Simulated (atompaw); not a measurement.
**Pseudopotential generation for sulfur: PAW (atompaw), PBE**

Aim: build the potential from the settings below, then test how well it stands in for the atom: scattering, ghost states and the plane-wave cutoff that it needs.

Method: atompaw 4.2.0.5, PBE, scalar-relativistic.

## 1. The design

The settings as typed:

| Property | Result |
| --- | --- |
| element | sulfur (S, Z = 16) |
| type | PAW |
| frozen core | [Ne] |
| valence charge | 6 |
| reference configuration | 3s2 3p4 |
| partial waves | 3s (bound): rc 1.60 bohr; 3s channel at 0.3 Ry: rc 1.60 bohr; 3p (bound): rc 1.45 bohr; 3p channel at 3.2 Ry: rc 1.45 bohr; 3d channel at -0.05 Ry: rc 1.60 bohr; 3d channel at 1.7 Ry: rc 1.60 bohr |
| local potential | troulliermartins scheme with l = 3 at 0.5 Ry, radius 1.40 bohr |
| core correction | smooth core density matched at 1.40 bohr |
| augmentation charge | sinc compensation charge, radius 1.20 bohr; PAW radius 1.60 bohr; waves and projectors: custom rrkj gramschmidtortho |

The nodes and maxima of the atom's own shells, from an earlier all-electron run, set the scale for the radii.

All-electron outer shells of the reference configuration (PBE, scalar-relativistic, ld1.x):

| shell | level (eV) | outermost node (bohr) | outermost maximum (bohr) |
| --- | --- | --- | --- |
| 2s | -211.71 | 0.13 | 0.39 |
| 2p | -156.51 | – | 0.33 |
| 3s | -17.26 | 0.60 | 1.40 |
| 3p | -7.01 | 0.58 | 1.61 |

## 2. Generation

Contents of S.input:

```
S 16
GGA-PBE scalarrelativistic loggrid 1500 logderivrange -3 5 201
3 3 0 0 0 0
3 1 4
0 0 0
c
c
v
c
v
2
1.60 1.20 1.40 1.40
y
0.3
n
y
3.2
n
y
-0.05
y
1.7
n
custom rrkj gramschmidtortho sinc
3 0.5 troulliermartins
1.60
1.60
1.45
1.45
1.60
1.60
PWSCFOUT
UPFDX 0.0125d0 UPFXMIN -7.d0 UPFZMESH 16.d0
END
```

Run with:

```sh
atompaw < S.input > S.log
```

What the program wrote to the file S (summary file):

```text
 Completed calculations for S (AE)

 Exchange-correlation type: GGA, Perdew-Burke-Ernzerhof

 Radial integration grid is logarithmic 
 r0 =   4.9965115E-04 h =   7.9944185E-03   n =      1500 rmax =   8.0000000E+01

 Scalar relativistic calculation

 AEatom converged in  28 iterations
   nz     =  16.00
   delta  =       9.029142544029E-17

 All Electron Orbital energies:         
  n  l      occupancy      energy
  1  0      2.0000000E+00 -1.7683308E+02
  2  0      2.0000000E+00 -1.5560289E+01
  3  0      2.0000000E+00 -1.2683271E+00
  2  1      6.0000000E+00 -1.1502956E+01
  3  1      4.0000000E+00 -5.1513328E-01

 Total energy
   Total                    :     -798.09183645561257

 ---
 Completed calculations for S (SC)

 Exchange-correlation type: GGA, Perdew-Burke-Ernzerhof

 Radial integration grid is logarithmic 
 r0 =   4.9965115E-04 h =   7.9944185E-03   n =      1500 rmax =   8.0000000E+01

 Scalar relativistic calculation

 SCatom converged in   2 iterations
   nz     =  16.00
   delta  =       7.470241254271E-17

 Valence Electron Orbital energies:         
  n  l      occupancy      energy
   3  0      2.0000000E+00 -1.2683271E+00
   3  1      4.0000000E+00 -5.1513328E-01

 Total energy
   Total                    :     -798.09183645725636
   Valence                  :      -65.99045122913230

 PAW parameters: 
       lmax =            2
         rc =    1.6039202389510223     
        irc =         1011
   rc_shape =    1.2026744961957976     
    rc_vloc =    1.4000393147673784     
    rc_core =    1.4000393147673784     
   Vloc: Norm-conserving Troullier-Martins with l= 3;e=   5.0000E-01
   Projector type: RRKJ pseudization + Gram-Schmidt ortho.
   Sinc^2 compensation charge shape zeroed at   1.2027E+00

 Number of basis functions     6
 No.   n  nodes  l      Energy         Cp coeff         Occ
  1    3    2    0   -0.1268327E+01  0.1000000E+01  0.2000000E+01
  2  999    3    0    0.3000000E+00  0.5208669E-02  0.0000000E+00
  3    3    1    1   -0.5151333E+00  0.1000000E+01  0.4000000E+01
  4  999    2    1    0.3200000E+01  0.3430763E-01  0.0000000E+00
  5  999    0    2   -0.5000000E-01  0.1000000E+01  0.0000000E+00
  6  999    1    2    0.1700000E+01 -0.6008756E-01  0.0000000E+00

 Eigenvalues of overlap operator (in the basis of projectors):
    1        5.94258908E-02
    2        1.33263996E-01
    3        1.20220108E+00
    4        1.61838999E+00
    5        5.48987698E+00
    6        4.75868723E+02

 Orbital leakage outside PAW augmentation regions
   orb  is_core?  %out_of_sphere
   1 0    T           0.00
   2 0    T           0.03
   3 0    F          50.15
   2 1    T           0.05
   3 1    F          66.07

 Summary of PAW energies
   Total valence energy     :    -65.99048023797761
   Smooth energy            :     30.60332354117779
   One center               :    -96.59380377915539
   Smooth kinetic           :      7.66871365400370
   Vloc energy              :     -0.47133597870102
   Smooth exch-corr         :     -5.05796195095490
   One-center xc            :    -45.87305721114639

  Detected negative values for pseudo core + nhat
    which may cause trouble 
  Please try reducing rc_core and or adjusting compensation charge shape
```

Run time: 1.8 s. Hardware: 1 thread of Intel Xeon Platinum 8488C, shared host.

Partial waves on a coarse radial grid (AE all-electron, PS pseudo):

| r (bohr) | 3p AE | 3p PS |
| --- | --- | --- |
| 0.062 | -0.0831 | 0.0037 |
| 0.123 | -0.2055 | 0.0144 |
| 0.185 | -0.2931 | 0.0321 |
| 0.246 | -0.3286 | 0.0558 |
| 0.308 | -0.3188 | 0.0857 |
| 0.369 | -0.2751 | 0.1201 |
| 0.431 | -0.2072 | 0.1590 |
| 0.492 | -0.1264 | 0.2005 |
| 0.554 | -0.0372 | 0.2449 |
| 0.615 | 0.0523 | 0.2898 |
| 0.677 | 0.1413 | 0.3358 |
| 0.738 | 0.2247 | 0.3806 |
| 0.800 | 0.3035 | 0.4250 |
| 0.862 | 0.3754 | 0.4676 |
| 0.923 | 0.4391 | 0.5072 |
| 0.985 | 0.4967 | 0.5448 |
| 1.046 | 0.5464 | 0.5788 |
| 1.108 | 0.5900 | 0.6102 |
| 1.169 | 0.6262 | 0.6378 |
| 1.231 | 0.6567 | 0.6624 |
| 1.292 | 0.6809 | 0.6831 |
| 1.354 | 0.6999 | 0.7005 |
| 1.415 | 0.7138 | 0.7138 |
| 1.477 | 0.7233 | 0.7233 |
| 1.538 | 0.7288 | 0.7288 |
| 1.600 | 0.7307 | 0.7307 |

## 3. Logarithmic derivatives

Taken from the files of the generation run. The phase is arctan(r·u′/u) with u = r·R, unwrapped, with energies in Ry. A pole is an energy at which the radial function vanishes at the test radius. The pseudo phase is shifted by a multiple of π to meet the all-electron one at the reference energy. Levels narrower than the energy grid can be missing from the poles. The last column is the largest difference on the grid between −1 and +1 Ry.

| channel | radius (bohr) | reference (Ry) | poles AE | poles PS | window around the reference with phases within 0.05 rad (Ry) | largest difference near zero (rad) |
| --- | --- | --- | --- | --- | --- | --- |
| s | 1.60 | -1.27 | 3.13 | 3.12 | the whole range | 0.000 |
| p | 1.60 | -0.52 | 4.28 | 4.27 | the whole range | 0.000 |
| d | 1.60 | -0.05 | 4.88 | 4.90 | the whole range | 0.000 |

Phases (rad) along the scan:

| E (Ry) | p AE | p PS | d AE | d PS |
| --- | --- | --- | --- | --- |
| -3.00 | 1.080 | 1.080 | 1.222 | 1.222 |
| -2.52 | 1.008 | 1.008 | 1.194 | 1.195 |
| -2.04 | 0.904 | 0.903 | 1.160 | 1.160 |
| -1.56 | 0.745 | 0.745 | 1.115 | 1.115 |
| -1.08 | 0.489 | 0.488 | 1.054 | 1.054 |
| -0.60 | 0.087 | 0.087 | 0.968 | 0.968 |
| -0.12 | -0.405 | -0.405 | 0.838 | 0.838 |
| 0.36 | -0.805 | -0.805 | 0.625 | 0.625 |
| 0.84 | -1.061 | -1.061 | 0.264 | 0.264 |
| 1.32 | -1.220 | -1.220 | -0.261 | -0.261 |
| 1.80 | -1.326 | -1.326 | -0.749 | -0.749 |
| 2.28 | -1.400 | -1.400 | -1.060 | -1.060 |
| 2.76 | -1.456 | -1.456 | -1.245 | -1.244 |
| 3.24 | -1.500 | -1.500 | -1.362 | -1.362 |
| 3.72 | -1.536 | -1.536 | -1.444 | -1.443 |
| 4.20 | -1.566 | -1.566 | -1.505 | -1.504 |
| 4.68 | -1.594 | -1.594 | -1.553 | -1.552 |

## 4. Plane-wave convergence, by spherical Bessel functions

A separate test, outside the generator: the pseudo-atom's Hamiltonian at the reference potential is diagonalised in spherical Bessel functions j_l(qr) that vanish at 20 bohr, with q² up to the cutoff.

All-electron valence levels (Ry): 3s -1.2683, 3p -0.5151. The lowest levels of each channel (Ry) by cutoff; the last column sums, over occupied levels, occupation times the distance from the level at 400 Ry. A positive value at high cutoff is not a bound level.

| cutoff (Ry) | s #1 | p #1 | d #1 | f #1 | Σ f·Δε (mRy) |
| --- | --- | --- | --- | --- | --- |
| 8 | -1.2672 | -0.4867 | 0.0704 | 0.1170 | 116.5 |
| 10 | -1.2674 | -0.5030 | 0.0703 | 0.1170 | 50.6 |
| 12 | -1.2678 | -0.5103 | 0.0702 | 0.1170 | 20.7 |
| 15 | -1.2681 | -0.5139 | 0.0702 | 0.1170 | 6.0 |
| 18 | -1.2681 | -0.5145 | 0.0701 | 0.1170 | 3.4 |
| 25 | -1.2682 | -0.5149 | 0.0700 | 0.1170 | 1.7 |
| 30 | -1.2683 | -0.5150 | 0.0700 | 0.1170 | 1.0 |
| 35 | -1.2684 | -0.5151 | 0.0700 | 0.1170 | 0.6 |
| 40 | -1.2684 | -0.5151 | 0.0700 | 0.1170 | 0.4 |
| 45 | -1.2684 | -0.5151 | 0.0700 | 0.1170 | 0.3 |
| 400 | -1.2684 | -0.5152 | 0.0700 | 0.1170 | 0.0 |

The sum stays within 10 mRy from 15 Ry and within 1 mRy from 35 Ry. The sum leaves out empty levels, which can need more. Ghost test: no level below the all-electron spectrum of its channel (s, p, d, f tested).

## 5. Results

| quantity | value |
| --- | --- |
| cutoffs for 10 and 1 mRy, occupied levels | 15 Ry and 35 Ry |
| bound ghosts | none found |
| largest phase difference near zero energy, channels read | 0.000 rad |
| lowest eigenvalue of the overlap (Bessel basis) | 0.403 (s) |
| share of valence orbitals outside the PAW sphere | 3s 50 %, 3p 66 % |
| UPF file | not written |

By its cutoff, 15 Ry for the looser tolerance, it is soft on the atom at that tolerance. The slowest occupied level is 3p: taken alone it needs 18 Ry to come within 1 mRy, against 10 Ry for 3s. No bound ghost shows below the valence levels. Near zero energy the phases of the channels with partial waves agree within 0.001 rad. The pseudo core plus compensation charge is negative at some radii, so no UPF file was written. All of this concerns the isolated atom, not yet a solid.
